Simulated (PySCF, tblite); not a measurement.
**C₅H₇BrCl₂Ge: geometry, infrared bands and NMR shifts**

What infrared bands and NMR shifts should C₅H₇BrCl₂Ge (`Cl[CH2][Ge@@H]1[CH]=C(Br)C[C@@H]1Cl`) show?

The runs use tblite 0.8.0 and PySCF 2.14.0, with density-fitted response routines of our own; the level of theory stands in each step. All values are computed, except where a source is named. Atoms count from 0, in the outputs and in this text.

## 1. Starting geometry

16 atoms, charge 0, multiplicity 1; geometry from: force field or distance geometry start.

Bonds of the start (Å): Cl0–C1 1.77, C1–Ge2 1.92, Ge2–C3 1.94, C3–C4 1.31, C4–Br5 1.93, C4–C6 1.47, C6–C7 1.50, C7–Cl8 1.76, C7–Ge2 1.99, C1–H9 1.13, C1–H10 1.11, Ge2–H11 1.51, C3–H12 1.09, C6–H13 1.13, C6–H14 1.12, C7–H15 1.08.

## 2. Optimising the geometry with GFN2-xTB

The job: settings as JSON, then the geometry in Å.

```
{"job": {"kind": "relax", "xc": "GFN2-xTB", "basis": "xTB"}, "charge": 0, "multiplicity": 1}
Cl    -3.635800    -0.516200     0.023100
C     -2.073900     0.295900    -0.117600
Ge    -0.604800    -0.880300    -0.509900
C      0.443500    -1.208100     1.086200
C      1.303600    -0.222000     1.155100
Br     2.597400    -0.106000     2.584000
C      1.217200     0.800800     0.099600
C      0.888600     0.212400    -1.245600
Cl     0.268200     1.391400    -2.392700
H     -1.881800     0.749700     0.893900
H     -2.125200     1.144000    -0.838500
H     -0.908500    -2.116700    -1.321700
H      0.338700    -2.032900     1.792200
H      0.331800     1.478600     0.308800
H      2.136100     1.434700     0.060100
H      1.697300    -0.416400    -1.588400
```

Launch:

```bash
OMP_NUM_THREADS=1 python probes_run.py task.json out
```

One launch serves the whole session: the jobs run in the order shown.

**Question.** This job is followed by: GFN2-xTB harmonic vibrations, gas phase; GIAO PBE0/pcSseg-1 NMR shielding, non-relativistic, gas phase. Predict these results of the whole session: strongest single infrared mode (GFN2-xTB); zero-point energy (GFN2-xTB); ¹³C shifts against TMS (PBE0/pcSseg-1); ¹H shifts against TMS (PBE0/pcSseg-1); ³⁵Cl shifts against HCl (PBE0/pcSseg-1); ⁷³Ge shifts against GeMe4 (PBE0/pcSseg-1); ⁷⁹Br shifts against HBr (PBE0/pcSseg-1).

**Answer**, as computed:

| quantity | value |
| --- | --- |
| strongest single infrared mode (GFN2-xTB) | 1910 cm⁻¹, 332 km/mol |
| zero-point energy (GFN2-xTB) | 63.4 kcal/mol |
| ¹³C shifts against TMS (PBE0/pcSseg-1) | 160.7, 131.9, 57.4, 50.2, 33.5 ppm |
| ¹H shifts against TMS (PBE0/pcSseg-1) | 6.64, 5.33, 3.83, 3.68, 3.42, 3.28, 2.99 ppm |
| ³⁵Cl shifts against HCl (PBE0/pcSseg-1) | 143, 3 ppm |
| ⁷³Ge shifts against GeMe4 (PBE0/pcSseg-1) | -18 ppm |
| ⁷⁹Br shifts against HBr (PBE0/pcSseg-1) | 697 ppm |

In words: Relaxing lowered the energy by 0.690 eV in 132 steps; the close pair that moved most is C1–Ge2, from 1.922 to 1.987 Å. No mode is imaginary among the 42: a minimum at this level. The strongest single mode, at 1910 cm⁻¹, moves mainly H11. GFN2-xTB is a fitted tight-binding method: band positions and strengths are rough. Its intensities can rank the bands wrongly. C4 stands next to heavy halogen, whose spin-orbit shielding this run leaves out, so the computed shift lies too far downfield, most of all for carbon beside Br or I. The most deshielded hydrogen is H12 (hydrogen on an alkene CH), at 6.64 ppm: olefinic region. At PBE0/pcSseg-1: The largest span, 1526 ppm, is at Br5, where the paramagnetic term is -1195 ppm. Spin-orbit coupling is left out, which matters for shieldings and couplings at and beside the heavy atoms.

Wall time with 16 atoms in the input: PBE0/pcSseg-1 NMR shielding in PySCF, 84 s, on one thread of Arm Neoverse V1. Time covers all that its run computed. The hosts were shared, so times are rough.
